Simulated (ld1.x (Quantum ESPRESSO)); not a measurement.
# Pseudopotential generation for mercury: ultrasoft, PBE

Task: generate the file, and judge it by its errors in other configurations, its logarithmic derivatives, its ghosts and its cutoff.

Method: ld1.x (Quantum ESPRESSO) 7.5, PBE, scalar-relativistic.

### 1 The atom and the settings

The settings as typed:

| Property | Result |
| --- | --- |
| element | mercury (Hg, Z = 80) |
| type | ultrasoft |
| frozen core | [Xe] 4f14 |
| valence charge | 12 |
| reference configuration | 5d10 6s1 6p1 |
| partial waves | 6s (bound): rcut 1.60, rcutus 2.20 bohr; 6s channel at 0.55 Ry: rcut 1.60, rcutus 2.20 bohr; 6p (bound): rcut 2.10, rcutus 2.70 bohr; 6p channel at 1.2 Ry: rcut 2.10, rcutus 2.70 bohr; 5d (bound): rcut 1.05, rcutus 1.30 bohr; 5d channel at 0.7 Ry: rcut 1.05, rcutus 1.30 bohr |
| local potential | all-electron potential smoothed inside 1.00 bohr (lloc = -1) |
| core correction | Bessel-smoothed model core inside 1.35 bohr |
| augmentation charge | PSQ, inside the norm-conserving radii |

An earlier all-electron run gives the scale for the radii.

All-electron outer shells of the reference configuration (PBE, scalar-relativistic, ld1.x):

```tsv
shell	level (eV)	outermost node (bohr)	outermost maximum (bohr)
4f	-98.13	–	0.37
5p	-68.79	0.51	0.93
5d	-12.03	0.55	1.17
6s	-8.39	1.08	2.18
6p	-2.08	1.27	3.14
```

### 2 Generation

Contents of Hg.in:

```
 &input
   title='Hg', zed=80., rel=1, dft='PBE', iswitch=3,
   config='[Xe] 4f14 5d10 6s1 6p1',
   nld=3, rlderiv=2.95, eminld=-3.0, emaxld=5.0, deld=0.02
 /
 &inputp
   pseudotype=3, tm=.true., lloc=-1, rcloc=1.00,
   nlcc=.true., new_core_ps=.true., rcore=1.35,
   which_augfun='PSQ', rmatch_augfun_nc=.true.,
   file_pseudopw='Hg.UPF', file_wfcaegen='ae.wfc', file_wfcncgen='nc.wfc', file_beta='beta', file_chi='chi', file_wfcusgen='us.wfc'
 /
6
6S  1  0   1.00   0.00  1.60  2.20  0.0
6S  1  0   0.00   0.55  1.60  2.20  0.0
6P  2  1   1.00   0.00  2.10  2.70  0.0
6P  2  1   0.00   1.20  2.10  2.70  0.0
5D  3  2  10.00   0.00  1.05  1.30  0.0
5D  3  2   0.00   0.70  1.05  1.30  0.0
 &test
   configts(1)='5d10 6s1 6p1'
 /
```

The run is started by

```bash
$ ld1.x < Hg.in > Hg.out
```

The output, Hg.out (without the banner and most projector matrices):

```text
     Program LD1 v.7.5
     --------------------------- All-electron run ----------------------------

     Hg
     scalar relativistic calculation

     atomic number is 80.00
     dft =PBE   lsd =0 sic =0 latt =0  beta=0.20 tr2=1.0E-14
     Exchange-correlation= PBE
                           (   1   4   3   4   0   0   0)
     mesh =1279 r(mesh) =  98.78773 a.u. xmin = -7.00 dx = 0.01250
     1 Ry =  13.60569312 eV, c = 137.03599908

     n l     nl                  e(Ry)          e(Ha)          e(eV)
     1 0     1S 1( 2.00)     -6114.3849     -3057.1925    -83190.4446
     2 0     2S 1( 2.00)     -1083.7785      -541.8893    -14745.5580
     2 1     2P 1( 6.00)      -934.4058      -467.2029    -12713.2383
     3 0     3S 1( 2.00)      -257.3086      -128.6543     -3500.8615
     3 1     3P 1( 6.00)      -214.1620      -107.0810     -2913.8220
     4 0     4S 1( 2.00)       -56.7038       -28.3519      -771.4943
     4 1     4P 1( 6.00)       -42.5616       -21.2808      -579.0797
     3 2     3D 1(10.00)      -168.8222       -84.4111     -2296.9428
     5 0     5S 1( 2.00)        -8.8524        -4.4262      -120.4431
     5 1     5P 1( 6.00)        -5.0562        -2.5281       -68.7932
     4 2     4D 1(10.00)       -25.7967       -12.8983      -350.9813
     4 3     4F 1(14.00)        -7.2121        -3.6061       -98.1258
     5 2     5D 1(10.00)        -0.8844        -0.4422       -12.0326
     6 0     6S 1( 1.00)        -0.6167        -0.3084        -8.3912
     6 1     6P 1( 1.00)        -0.1527        -0.0764        -2.0777

     final scf error:  4.9E-15 reached in  32 iterations

     Etot =  -39244.988875 Ry,  -19622.494437 Ha, -533955.275247 eV

     Ekin =   44068.802475 Ry,   22034.401237 Ha,  599586.602766 eV
     Encl =  -97771.064831 Ry,  -48885.532415 Ha,-1330243.104396 eV
     Eh   =   15197.720960 Ry,    7598.860480 Ha,  206775.527556 eV
     Exc  =    -740.447479 Ry,    -370.223739 Ha,  -10074.301173 eV

     normalization and overlap integrals

     s(1S/1S) =  1.000000  <r> =   0.0166  <r2> =    0.0004  r(max) =   0.0102
     s(2S/2S) =  1.000000  <r> =   0.0699  <r2> =    0.0058  r(max) =   0.0589
     s(2P/2P) =  1.000000  <r> =   0.0633  <r2> =    0.0049  r(max) =   0.0488
     s(3S/3S) =  1.000000  <r> =   0.1806  <r2> =    0.0373  r(max) =   0.1662
     s(3P/3P) =  1.000000  <r> =   0.1821  <r2> =    0.0385  r(max) =   0.1662
     s(4S/4S) =  1.000000  <r> =   0.3992  <r2> =    0.1798  r(max) =   0.3746
     s(4P/4P) =  1.000000  <r> =   0.4254  <r2> =    0.2057  r(max) =   0.3938
     s(3D/3D) =  1.000000  <r> =   0.1650  <r2> =    0.0319  r(max) =   0.1361
     s(5S/5S) =  1.000000  <r> =   0.9016  <r2> =    0.9117  r(max) =   0.8232
     s(5P/5P) =  1.000000  <r> =   1.0395  <r2> =    1.2218  r(max) =   0.9328
     s(4D/4D) =  1.000000  <r> =   0.4489  <r2> =    0.2327  r(max) =   0.4037
     s(4F/4F) =  1.000000  <r> =   0.4825  <r2> =    0.2810  r(max) =   0.3653
     s(5D/5D) =  1.000000  <r> =   1.4821  <r2> =    2.6110  r(max) =   1.1682
     s(6S/6S) =  1.000000  <r> =   2.6192  <r2> =    7.8649  r(max) =   2.1825
     s(6P/6P) =  1.000000  <r> =   4.1733  <r2> =   20.7558  r(max) =   3.1361

     ------------------------ End of All-electron run ------------------------

     --------------------- Generating US pseudopotential ---------------------

      Generating local potential from pseudized AE potential:
      Matching radius rcloc =   1.0000

      Local pseudo, rcloc= 0.993 Estimated cut-off energy=    25.41 Ry

      Computing core charge for nlcc:

       r > 1.36 : true rho core
      Core charge pseudized with two Bessel functions
      Integrated core pseudo-charge :  14.55
      Wfc-us  6S rcutus= 2.210  Estimated cut-off energy=     9.16 Ry
      Wfc-us  6S rcutus= 2.210  Estimated cut-off energy=    11.06 Ry
      Wfc-us  6P rcutus= 2.699  Estimated cut-off energy=    10.01 Ry
      Wfc-us  6P rcutus= 2.699  Estimated cut-off energy=    12.53 Ry
      Wfc-us  5D rcutus= 1.307  Estimated cut-off energy=    65.96 Ry
      Wfc-us  5D rcutus= 1.307  Estimated cut-off energy=    69.56 Ry

     Q pseudized with Bessel functions
     Expected ecutrho=     359.5382 due to l1=  2   l2=  2

     ------------------- End of pseudopotential generation -------------------

     [... the all-electron block is printed once more ...]


     Computing logarithmic derivative in   2.96460
     Computing logarithmic derivative in   2.96460
     Computing the partial wave expansion
     R is outside the sphere for l=    0 j= 0.00
     R is outside the sphere for l=    0 j= 0.00
     R is outside the sphere for l=    1 j= 0.00
     R is outside the sphere for l=    1 j= 0.00
     R is outside the sphere for l=    2 j= 0.00
     R is outside the sphere for l=    2 j= 0.00

     ---------------------- Testing the pseudopotential ----------------------

     Hg
     scalar relativistic calculation

     atomic number is 80.00   valence charge is 12.00
     dft =PBE   lsd =0 sic =0 latt =0  beta=0.20 tr2=1.0E-14
     mesh =1279 r(mesh) =  98.78773 xmin = -7.00 dx = 0.01250

     n l     nl             e AE (Ry)        e PS (Ry)    De AE-PS (Ry)
     3 2     5D   1(10.00)       -0.88438       -0.88439        0.00001
     1 0     6S   1( 1.00)       -0.61674       -0.61674        0.00000
     2 1     6P   1( 1.00)       -0.15271       -0.15271        0.00000

     eps = 7.5E-16  iter =  4

     Etot =  -39244.988875 Ry,  -19622.494437 Ha, -533955.275247 eV
     Etotps =  -112.761576 Ry,     -56.380788 Ha,   -1534.199403 eV

     Ekin =      63.881653 Ry,      31.940827 Ha,     869.154172 eV
     Encl =    -224.668275 Ry,    -112.334137 Ha,   -3056.767603 eV
     Ehrt =      76.267058 Ry,      38.133529 Ha,    1037.666191 eV
     Ecxc =     -45.903254 Ry,     -22.951627 Ha,    -624.545591 eV
     (Ecc =     -28.869161 Ry,     -14.434580 Ha,    -392.784940 eV)
     Epseu=      17.661241 Ry,       8.830621 Ha,     240.293429 eV

     ---------------------- End of pseudopotential test ----------------------
```

Wall time 2.4 s (1 thread of Neoverse-V2, shared host). This counts the later configuration tests of the new file too.

Partial waves on a coarse radial grid (AE all-electron, PS pseudo):

| r (bohr) | 6s AE | 6s PS | 6p AE | 6p PS |
| --- | --- | --- | --- | --- |
| 0.135 | -0.1515 | 0.0468 | -0.0873 | 0.0029 |
| 0.270 | 0.1824 | 0.0945 | 0.0955 | 0.0117 |
| 0.405 | 0.1085 | 0.1435 | 0.0926 | 0.0260 |
| 0.540 | -0.1760 | 0.1944 | -0.0528 | 0.0454 |
| 0.675 | -0.3267 | 0.2474 | -0.1681 | 0.0693 |
| 0.810 | -0.3040 | 0.3021 | -0.2070 | 0.0972 |
| 0.945 | -0.1719 | 0.3582 | -0.1822 | 0.1282 |
| 1.080 | 0.0043 | 0.4147 | -0.1184 | 0.1616 |
| 1.215 | 0.1816 | 0.4702 | -0.0364 | 0.1966 |
| 1.350 | 0.3377 | 0.5234 | 0.0499 | 0.2324 |
| 1.485 | 0.4641 | 0.5725 | 0.1326 | 0.2683 |
| 1.620 | 0.5599 | 0.6159 | 0.2078 | 0.3036 |
| 1.755 | 0.6275 | 0.6519 | 0.2737 | 0.3376 |
| 1.890 | 0.6710 | 0.6790 | 0.3301 | 0.3700 |
| 2.025 | 0.6947 | 0.6961 | 0.3773 | 0.4001 |
| 2.160 | 0.7023 | 0.7024 | 0.4160 | 0.4275 |
| 2.295 | 0.6976 | 0.6976 | 0.4472 | 0.4520 |
| 2.430 | 0.6834 | 0.6834 | 0.4716 | 0.4730 |
| 2.565 | 0.6623 | 0.6623 | 0.4902 | 0.4903 |
| 2.700 | 0.6362 | 0.6362 | 0.5036 | 0.5036 |
| 2.835 | 0.6067 | 0.6067 | 0.5127 | 0.5127 |
| 2.970 | 0.5750 | 0.5750 | 0.5180 | 0.5180 |
| 3.105 | 0.5423 | 0.5423 | 0.5200 | 0.5200 |
| 3.240 | 0.5092 | 0.5092 | 0.5193 | 0.5193 |
| 3.375 | 0.4764 | 0.4764 | 0.5163 | 0.5163 |
| 3.510 | 0.4443 | 0.4443 | 0.5114 | 0.5114 |

(Continued in part 2 of 2.)
